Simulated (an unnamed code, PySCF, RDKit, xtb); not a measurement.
**BSnCF: from the formula to a structure**

Task: start from the formula BSnCF, draw up candidate structures, narrow them down in stages, and characterise the one that lies lowest at 298.15 K.

The funnel: GFN2-xTB relaxations, single points with a density functional, relaxations at B3LYP-D3(BJ)/def2-SVP, harmonic vibrations, and a last energy at a higher level. All values are calculated.

6 further runs of the same task are left out: 6 set aside as unsound or not needed.

**1. Possible bonding patterns**

A program enumerates the bonding patterns with one Lewis structure each (two rings at most, one unusual centre or charged pair), with their diastereomers. O–O, O–halogen and N–halogen bonds and N–N–N chains are not drawn. That gives 7 candidates, of which 1 could not be built in three dimensions.

| label | SMILES | spin |
| --- | --- | --- |
| c009 | [C+]#[Sn-]=[B]F | singlet |
| c192 | FB=[C]=[Sn] | singlet |
| c398 | [B+]=[Sn-]#[C]F | singlet |
| c577 | B#[C][Sn][F] | triplet |
| c802 | B#[C][Sn][F] | singlet |
| c897 | FB=[C]=[Sn] | triplet |

Candidates are built by distance geometry, with a force field where one applies, in up to four conformers (letters a to d). 6 starts with atoms placed at random are added, to find patterns that the rules miss.

**2. Search with GFN2-xTB**

All 14 starts are relaxed the same way. One of them, c695 (atoms placed at random), in full:

start.xyz

```xyz
4
c695
C      0.679160     1.767000     0.095350
B      0.091860     0.282330    -0.922510
F      0.752490    -1.132020     1.276230
Sn    -0.622530     0.002350     1.054380
```

The run is started by

```
xtb start.xyz --gfn 2 --opt
```

What it wrote, cut to the lines that bear on the results:

```text
* xtb version 6.7.1
[...]
          :  # basis functions                  22          :
[...]
          :  # electrons                        18          :
[...]
          :  Hamiltonian                  GFN2-xTB          :
[...]
          :  net charge                          0          :
          :  unpaired electrons                  0          :
[...]
   *** convergence criteria satisfied after 59 iterations ***
[...]
   *** GEOMETRY OPTIMIZATION CONVERGED AFTER 29 ITERATIONS ***
[...]
   *** convergence criteria satisfied after 3 iterations ***
[...]
         ::                     SUMMARY                     ::
         :::::::::::::::::::::::::::::::::::::::::::::::::::::
         :: total energy             -10.099342705422 Eh    ::
         :: gradient norm              0.000389171963 Eh/a0 ::
         :: HOMO-LUMO gap              1.458926669158 eV    ::
         ::.................................................::
         :: SCC energy               -10.177549714334 Eh    ::
         :: -> isotropic ES            0.029044472417 Eh    ::
         :: -> anisotropic ES          0.008933881676 Eh    ::
         :: -> anisotropic XC         -0.008270344342 Eh    ::
         :: -> dispersion             -0.002615670880 Eh    ::
         :: repulsion energy           0.078207008912 Eh    ::
         :: add. restraining           0.000000000000 Eh    ::
         :: total charge               0.000000000000 e     ::
         :::::::::::::::::::::::::::::::::::::::::::::::::::::
[...]
         9        2.0000           -0.3580652              -9.7435 (HOMO)
        10                         -0.3044507              -8.2845 (LUMO)
[...]
     #   Z          covCN         q      C6AA      α(0)
     1   6 C        1.789    -0.276    39.640    10.176
     2   5 B        0.910     0.201    57.050    15.889
     3   9 F        0.692    -0.391    13.418     4.325
     4  50 Sn       1.576     0.465   443.155    45.326
[...]
     #   Z sym  total        # sym  WBO       # sym  WBO       # sym  WBO
 ---------------------------------------------------------------------------
     1   6 C    3.869 --     2 B    2.828     4 Sn   1.029
     2   5 B    3.290 --     1 C    2.828     4 Sn   0.434
     3   9 F    1.086 --     4 Sn   1.045
     4  50 Sn   2.508 --     3 F    1.045     1 C    1.029     2 B    0.434
 ---------------------------------------------------------------------------
[...]
molecular dipole:
                 x           y           z       tot (Debye)
 q only:       -0.639       1.301      -0.164
   full:       -0.901       1.625       0.026       4.724
molecular quadrupole (traceless):
[...]
          | TOTAL ENERGY              -10.099342705422 Eh   |
          | GRADIENT NORM               0.000389171963 Eh/α |
          | HOMO-LUMO GAP               1.458926669158 eV   |
           -------------------------------------------------
[...]
```

**3. What the search left**

13 of the 14 relaxations converged; 7 ended on a minimum already found. 6 distinct structures remain:

```
label             start       SMILES after     spin  energy (kcal/mol)           note
 c688  random and drawn        FB=[C]=[Sn]  singlet                0.0               
 c902  random and drawn       B#[C][Sn][F]  singlet               47.3               
c398a             drawn  [F][C]1[B][Sn]1 ‡  singlet               51.2  bonds changed
c897a             drawn    [F][B][C][Sn] ‡  triplet               57.4               
c577b             drawn       B#[C][Sn][F]  triplet               80.0               
c009a             drawn    [C][Sn][B][F] ‡  singlet              122.4
```

‡ marks the bonded skeleton alone, with all bonds drawn single: no Lewis structure was assigned that passes a check against the bond lengths.

GFN2-xTB has no spin polarisation, so it can't rank spin states and is rough for open shells.

**4. Single points on the low minima**

A choice of the minima (the low ones first, few conformers of a pattern, up to a cap) and the lowest that fell apart get a single point at r2SCAN-D4/def2-SVP on the tight-binding geometry, and one at HF/STO-3G for comparison. The lowest singlets are also tried as triplets at the same geometry (label ending in t). The first, c688:

input.yaml

```yaml
crystal:
  periodic: [false, false, false]
  atoms:
    - {symbol: C, position_ang: [0.730546, 0.472106, -0.291162]}
    - {symbol: B, position_ang: [-0.413875, 0.313925, -1.033249]}
    - {symbol: F, position_ang: [-1.494665, 0.167101, -1.732089]}
    - {symbol: Sn, position_ang: [2.375175, 0.700918, 0.782970]}
basis:
  gaussian: {orbitals: def2-SVP}
hamiltonian: {xc: r2scan, dispersion: d4}
scf: {lower_state_search: off}
output: {orbitals: {seedname: orbitals}}
```

The run is started by

```
dft run input.yaml --threads 1 --pin off --max-ram 2610MiB --events-out events.jsonl --progress --plain --runs-dir runs
```

What it wrote, cut to the lines that bear on the results:

```text
Warning: RAYON_NUM_THREADS=1 ignored (pool sized by the plan → 1); use --threads N
Functional definition: r2SCAN
  name "r2SCAN"
[...]
751 factors; their error is unknown
[...]
mean field -10257.16733263 eV, -376.9439469163 hartree, gradient 4.6e-6 eV, S^2 0.000000; 0 other end points of the search recorded, 0 dependent functions left out
reference -10257.16734117 eV, -376.9439472303 hartree; 21, 21 occupied and 47, 47 virtual orbitals, 751 factors
Total energy: -10257.18861268 eV, -376.9447289439 hartree
Checks for a lower state left out: stability, starts, cluster_reference, orbital_swaps, neighbouring_geometries, increment
```

It took 1.1 s on 1 thread of Intel Xeon 6975P-C (Granite Rapids), shared host.

Relative energies in kcal/mol, each column from its lowest structure that stays in one piece:

| label | SMILES | spin | GFN2-xTB | HF/STO-3G | r2SCAN-D4/def2-SVP |
| --- | --- | --- | --- | --- | --- |
| c688 | FB=[C]=[Sn] | singlet | 0.0 | 0.0 | 0.0 |
| c897a | [F][B][C][Sn] ‡ | triplet | 57.4 | 20.7 | 42.2 |
| c398a | [F][C]1[B][Sn]1 ‡ | singlet | 51.2 | 47.5 | 59.2 |
| c902t | B#[C][Sn][F] | triplet | – | – | 96.9 |
| c398at | [F][C]1[B][Sn]1 ‡ | triplet | – | – | 111.3 |
| c902 | B#[C][Sn][F] | singlet | 47.3 | 153.6 | 121.5 |

‡ marks the bonded skeleton alone, with all bonds drawn single: no Lewis structure was assigned that passes a check against the bond lengths.

**5. Relaxing the best candidates**

3 candidates are relaxed at B3LYP-D3(BJ)/def2-SVP (chosen among the lowest in one piece, with other spins of them). The first, c688:

input.yaml

```yaml
basis:
  gaussian: {orbitals: def2-SVP}
crystal:
  periodic: [false, false, false]
  atoms:
    - {symbol: C, position_ang: [0.730546, 0.472106, -0.291162]}
    - {symbol: B, position_ang: [-0.413875, 0.313925, -1.033249]}
    - {symbol: F, position_ang: [-1.494665, 0.167101, -1.732089]}
    - {symbol: Sn, position_ang: [2.375175, 0.700918, 0.782970]}
hamiltonian: {xc: {name: B3LYP}, dispersion: d3bj}
scf: {lower_state_search: "off"}
relax: {f_tol: 0.003}
```

The run is started by

```
dft run input.yaml --threads 1 --pin off --max-ram 2610MiB --events-out events.jsonl --progress --plain --runs-dir runs
```

What it wrote, cut to the lines that bear on the results:

```text
Warning: RAYON_NUM_THREADS=1 ignored (pool sized by the plan → 1); use --threads N
[...]
Functional definition: B3LYP
  name "B3LYP"
[...]
843 factors; integrals over basis functions are off by at most 3.4e-4 eV
[...]
mean field -10259.38039483 eV, -377.0252754520 hartree, gradient 2.3e-6 eV, S^2 0.000000; 0 other end points of the search recorded, 0 dependent functions left out
[...]
reference -10259.38059275 eV, -377.0252827257 hartree; 21, 21 occupied and 47, 47 virtual orbitals, 843 factors
relax step   1: F+E_penalty+E_count = -10259.55177192 eV  Δ(F+E_penalty+E_count) = +0.000e0 eV  max|allowed force component| = 4.311e-1 eV/Å  Δτ_max = 0.0000 Å  (17 SCF iters, accepted)
[...]
relax step   4: F+E_penalty+E_count = -10259.55744541 eV  Δ(F+E_penalty+E_count) = -7.759e-6 eV  max|allowed force component| = 3.181e-3 eV/Å  Δτ_max = 0.0004 Å  (14 SCF iters, accepted)
[...]
relax step   5: F+E_penalty+E_count = -10259.55744829 eV  Δ(F+E_penalty+E_count) = -2.883e-6 eV  max|allowed force component| = 1.264e-3 eV/Å  Δτ_max = 0.0015 Å  (14 SCF iters, accepted)
Total energy: -10259.55764606 eV, -377.0317893147 hartree
Atom 0 at     0.732954     0.473203    -0.286963 Å, force    -0.001264    -0.000101    -0.000651 eV/Å
Atom 1 at    -0.411091     0.315413    -1.030202 Å, force     0.001032     0.000169     0.000773 eV/Å
Atom 2 at    -1.487289     0.166999    -1.729306 Å, force     0.000141    -0.000031    -0.000055 eV/Å
Atom 3 at     2.362608     0.698435     0.772941 Å, force     0.000092    -0.000037    -0.000067 eV/Å
Dipole moment:     0.221016     0.030595     0.143867 e Å
Checks for a lower state left out: stability, starts, cluster_reference, orbital_swaps, neighbouring_geometries, increment
```

Wall time 7.5 s (1 thread of Intel Xeon 6975P-C (Granite Rapids), shared host).

Energy change by step (eV): 0.0000, -0.0055, -0.0057, -0.0057, -0.0057.

After the run. Bond lengths: C1–B2 1.373 Å, B2–F3 1.292 Å, C1–Sn4 1.957 Å. Angles: C1–B2–F3 180.0°, B2–C1–Sn4 180.0°.

**6. After refinement**

```csv
label,spin,r2SCAN-D4/def2-SVP (kcal/mol),"B3LYP-D3(BJ)/def2-SVP, relaxed (kcal/mol)",time
c688,singlet,0.0,0.0,7.5 s
c897a,triplet,42.2,43.7,2.5 min
c398a,singlet,59.2,61.0,10 s
```

c688: Bond lengths: C1–B2 1.373 Å, B2–F3 1.292 Å, C1–Sn4 1.957 Å. Angles: C1–B2–F3 180.0°, B2–C1–Sn4 180.0°.

c897a: Bond lengths: C1–B2 1.388 Å, B2–F3 1.291 Å, C1–Sn4 2.144 Å. Angles: C1–B2–F3 180.0°, B2–C1–Sn4 179.9°.

c398a: Bond lengths: C1–B2 1.378 Å, C1–F3 1.294 Å, B2–Sn4 2.120 Å. Angles: C1–B2–Sn4 85.6°, B2–C1–F3 166.9°.

**7. Vibrations and thermal terms**

The lowest few in one piece go on as finalists. Harmonic vibrations at B3LYP-D3(BJ)/def2-SVP test each finalist and give the zero-point energy and the thermal terms. The first, c688:

input.yaml

```yaml
crystal:
  periodic: [false, false, false]
  atoms:
    - {symbol: C, position_ang: [0.000000, 0.000000, -0.520403]}
    - {symbol: B, position_ang: [0.000000, 0.000000, 0.852965]}
    - {symbol: F, position_ang: [0.000000, 0.000000, 2.144853]}
    - {symbol: Sn, position_ang: [0.000000, 0.000000, -2.477416]}
basis:
  gaussian:
    orbitals: def2-SVP
hamiltonian:
  xc: {name: B3LYP}
  dispersion: d3bj
scf:
  lower_state_search: off
phonons: {}
```

The run is started by

```
dft run input.yaml --threads 1 --pin off --max-ram 2610MiB --events-out events.jsonl --progress --plain --runs-dir runs
```

What it wrote, cut to the lines that bear on the results:

```text
Warning: RAYON_NUM_THREADS=1 ignored (pool sized by the plan → 1); use --threads N
Functional definition: B3LYP
  name "B3LYP"
[...]
843 factors; integrals over basis functions are off by at most 5.1e-4 eV
[...]
mean field -10259.38546214 eV, -377.0254616725 hartree, gradient 3.1e-6 eV, S^2 0.000000; 0 other end points of the search recorded, 0 dependent functions left out
[...]
reference -10259.38565991 eV, -377.0254689403 hartree; 21, 21 occupied and 47, 47 virtual orbitals, 843 factors
[...]
843 factors; integrals over basis functions are off by at most 5.1e-4 eV
mean field -10259.38545661 eV, -377.0254614693 hartree, gradient 2.2e-6 eV, S^2 0.000000; 0 other end points of the search recorded, 0 dependent functions left out
[...]
reference -10259.38565438 eV, -377.0254687370 hartree; 21, 21 occupied and 47, 47 virtual orbitals, 843 factors
[...]
843 factors; integrals over basis functions are off by at most 5.1e-4 eV
[...]
843 factors; integrals over basis functions are off by at most 5.1e-4 eV
mean field -10259.38544970 eV, -377.0254612151 hartree, gradient 1.5e-6 eV, S^2 0.000000; 0 other end points of the search recorded, 0 dependent functions left out
[...]
reference -10259.38564747 eV, -377.0254684833 hartree; 21, 21 occupied and 47, 47 virtual orbitals, 843 factors
Total energy: -10259.55764612 eV, -377.0317893171 hartree
Atom 0 at     0.000000     0.000000    -0.520403 Å, force     0.000000     0.000000     0.001396 eV/Å
Atom 1 at     0.000000     0.000000     0.852965 Å, force    -0.000000    -0.000000    -0.001296 eV/Å
Atom 2 at     0.000000     0.000000     2.144853 Å, force    -0.000000    -0.000000    -0.000070 eV/Å
Atom 3 at     0.000000     0.000000    -2.477416 Å, force    -0.000000    -0.000000    -0.000030 eV/Å
Dipole moment:     0.000000     0.000000    -0.265484 e Å
Vibrations: 86.60 86.60 404.02 447.54 447.54 1159.28 1891.33 cm⁻¹, zero-point energy 0.280384 eV
Checks for a lower state left out: stability, starts, cluster_reference, orbital_swaps, neighbouring_geometries, increment
```

Wall time 29 s (1 thread of Intel Xeon 6975P-C (Granite Rapids), shared host).

**8. Zero-point energy and free-energy terms**

At 298.15 K and 1 atm, ideal gas, rigid rotor and harmonic oscillator:

```
label             SMILES     spin  point group  lowest mode (cm⁻¹)  zero-point (kcal/mol)  G − E (kcal/mol)
 c688        FB=[C]=[Sn]  singlet          C∞v                  87                    6.5             -10.9
c897a    [F][B][C][Sn] ‡  triplet          C∞v                  96                    6.0             -12.0
c398a  [F][C]1[B][Sn]1 ‡  singlet           Cs                 145                    6.2             -12.0
```

‡ marks the bonded skeleton alone, with all bonds drawn single: no Lewis structure was assigned that passes a check against the bond lengths.

**9. The final energy**

Single points at CCSD(T)/def2-TZVPP on the refined geometries decide the order.

c688, CCSD(T)/def2-TZVPP:

Changes to input.yaml since step 7:

```diff
@@ -9,8 +9,7 @@
   gaussian:
-    orbitals: def2-SVP
-hamiltonian:
-  xc: {name: B3LYP}
-  dispersion: d3bj
-scf:
-  lower_state_search: off
-phonons: {}
+    orbitals: def2-TZVPP
+correlation:
+  method: ccsd_t
+  frozen_orbitals: {Sn: 4, B: 1, C: 1, F: 1}
+magnetization:
+  spin_polarized: false
```

The run is started by

```
dft run input.yaml --threads 1 --pin off --max-ram 2610MiB --events-out events.jsonl --progress --plain --runs-dir runs
```

What it wrote, cut to the lines that bear on the results:

```text
Warning: RAYON_NUM_THREADS=1 ignored (pool sized by the plan → 1); use --threads N
Functional definition: HF
  name "HF"
[...]
1089 factors; integrals over basis functions are off by at most 1.5e-3 eV
[...]
mean field -10214.68488053 eV, -375.3827455975 hartree, gradient 4.5e-6 eV, S^2 0.000000; 0 other end points of the search recorded, 0 dependent functions left out
7 core orbitals not correlated: weight in the atoms' cores, before any rotation towards them, 1.000 or more for the frozen orbitals, at most 0.000 for the correlated occupied ones
reference -10214.68488053 eV, -375.3827455975 hartree; 14, 14 occupied and 122, 122 virtual orbitals, 1089 factors
second order -21.55425633 eV of doubles, -0.00000000 eV of singles
cycle   1  -20.48616587 eV  change     1.1e0 eV  update   1.5e-1
[...]
cycle  12  -21.20422821 eV  change   -3.3e-6 eV  update   2.6e-6
perturbative correction -1.00959481 eV, -0.0371019249 hartree
Total energy: -10236.89870355 eV, -376.1990885365 hartree
```

It took 13 s on 1 thread of Intel Xeon 6975P-C (Granite Rapids), shared host; peak memory 0.75 GiB.

**10. c897a at CCSD(T)/def2-TZVPP**

input.yaml

```yaml
crystal:
  periodic: [false, false, false]
  atoms:
    - {symbol: C, position_ang: [0.000000, 0.000000, -0.480596]}
    - {symbol: B, position_ang: [0.000000, 0.000000, 0.907119]}
    - {symbol: F, position_ang: [0.000000, 0.000000, 2.198462]}
    - {symbol: Sn, position_ang: [0.000000, 0.000000, -2.624985]}
basis:
  gaussian:
    orbitals: def2-TZVPP
magnetization:
  spin_polarized: true
  initial_magnetization: 2
correlation:
  method: ccsd_t
  frozen_orbitals: {Sn: 4, B: 1, C: 1, F: 1}
scf:
  omitted_lower_state_checks: [cluster_reference]
```

The run is started by

```
dft run input.yaml --threads 1 --pin off --max-ram 2610MiB --events-out events.jsonl --progress --plain --runs-dir runs
```

What it wrote, cut to the lines that bear on the results:

```text
Warning: RAYON_NUM_THREADS=1 ignored (pool sized by the plan → 1); use --threads N
Functional definition: HF
  name "HF"
[...]
1089 factors; integrals over basis functions are off by at most 1.5e-3 eV
[...]
mean field -10213.91822857 eV, -375.3545716576 hartree, gradient 2.5e-6 eV, S^2 2.029687; 13 other end points of the search recorded, 0 dependent functions left out
7 core orbitals not correlated: weight in the atoms' cores, before any rotation towards them, 1.000 or more for the frozen orbitals, at most 0.000 for the correlated occupied ones
reference -10213.91822857 eV, -375.3545716576 hartree; 15, 13 occupied and 121, 123 virtual orbitals, 1089 factors
second order -19.94502129 eV of doubles, -0.00000000 eV of singles
cycle   1  -19.58743120 eV  change    3.6e-1 eV  update   1.1e-1
[...]
cycle  13  -20.16656365 eV  change    1.6e-6 eV  update   1.1e-5
perturbative correction -0.75017526 eV, -0.0275684324 hartree
Total energy: -10234.83496749 eV, -376.1232476349 hartree
Checks for a lower state left out: cluster_reference
```

Run time: 74 s. Hardware: 1 thread of Intel Xeon 6975P-C (Granite Rapids), shared host; peak memory 1.5 GiB.

For c398a the log finds that unrestricted Hartree-Fock orbitals lie lower, a sign to watch the closed-shell reference there.

**11. The ranking**

Energies in kcal/mol from c688; G adds the thermal terms to the CCSD(T)/def2-TZVPP energy. The columns left of the relaxed level are at the tight-binding geometries.

| label | SMILES | spin | HF/STO-3G | r2SCAN-D4/def2-SVP | B3LYP-D3(BJ)/def2-SVP | HF/def2-TZVPP | MP2/def2-TZVPP | CCSD(T)/def2-TZVPP | G | share at equilibrium | T1 |
| --- | --- | --- | --- | --- | --- | --- | --- | --- | --- | --- | --- |
| c688 | FB=[C]=[Sn] | singlet | 0.0 | 0.0 | 0.0 | 0.0 | 0.0 | 0.0 | 0.0 | 100.0 % | 0.019 |
| c897a | [F][B][C][Sn] ‡ | triplet | 20.7 | 42.2 | 43.7 | 17.7 | 54.8 | 47.6 | 46.6 | < 0.1 % | 0.017 |
| c398a | [F][C]1[B][Sn]1 ‡ | singlet | 47.5 | 59.2 | 61.0 | 69.4 | 61.1 | 58.1 | 57.0 | < 0.1 % | 0.019 |

‡ marks the bonded skeleton alone, with all bonds drawn single: no Lewis structure was assigned that passes a check against the bond lengths.

Lowest found: c688, `FB=[C]=[Sn]`, a singlet of point group C∞v. Bond lengths: C1–B2 1.373 Å, B2–F3 1.292 Å, C1–Sn4 1.957 Å. Angles: C1–B2–F3 180.0°, B2–C1–Sn4 180.0°.

```xyz
4

C     0.0000    0.0000   -0.5204
B     0.0000    0.0000    0.8530
F     0.0000    0.0000    2.1449
Sn    0.0000    0.0000   -2.4774
```

**12. Density, orbitals and dipole (PBE0/def2-TZVPD)**

input.yaml

```yaml
crystal:
  periodic: [false, false, false]
  atoms:
    - symbol: C
      position_ang: [0.000000, 0.000000, -0.520403]
    - symbol: B
      position_ang: [0.000000, 0.000000, 0.852965]
    - symbol: F
      position_ang: [0.000000, 0.000000, 2.144853]
    - symbol: Sn
      position_ang: [0.000000, 0.000000, -2.477416]
basis:
  gaussian: {orbitals: def2-TZVPD}
hamiltonian: {xc: {name: PBE0}}
output: {forces: true, orbitals: {seedname: orbitals}}
```

The run is started by

```
dft run input.yaml --threads 1 --pin off --max-ram 2610MiB --events-out events.jsonl --progress --plain --runs-dir runs
```

What it wrote, cut to the lines that bear on the results:

```text
Warning: RAYON_NUM_THREADS=1 ignored (pool sized by the plan → 1); use --threads N
Functional definition: PBE0
  name "PBE0"
[...]
1024 factors; their error is unknown
[...]
mean field -10257.91439156 eV, -376.9714008258 hartree, gradient 7.9e-6 eV, S^2 0.000000; 0 other end points of the search recorded, 0 dependent functions left out
[...]
reference -10257.91442608 eV, -376.9714020945 hartree; 21, 21 occupied and 149, 149 virtual orbitals, 1024 factors
Total energy: -10257.91442608 eV, -376.9714020945 hartree
Atom 0 at     0.000000     0.000000    -0.520403 Å, force    -0.000000    -0.000000    -0.203961 eV/Å
Atom 1 at     0.000000     0.000000     0.852965 Å, force    -0.000000     0.000000    -0.179422 eV/Å
Atom 2 at     0.000000     0.000000     2.144853 Å, force     0.000000    -0.000000    -0.228002 eV/Å
Atom 3 at     0.000000     0.000000    -2.477416 Å, force     0.000000    -0.000000     0.611385 eV/Å
Dipole moment:    -0.000000     0.000000    -0.372852 e Å
```

Run time: 5.4 s. Hardware: 1 thread of Intel Xeon 6975P-C (Granite Rapids), shared host.

(Continued in part 2 of 2.)
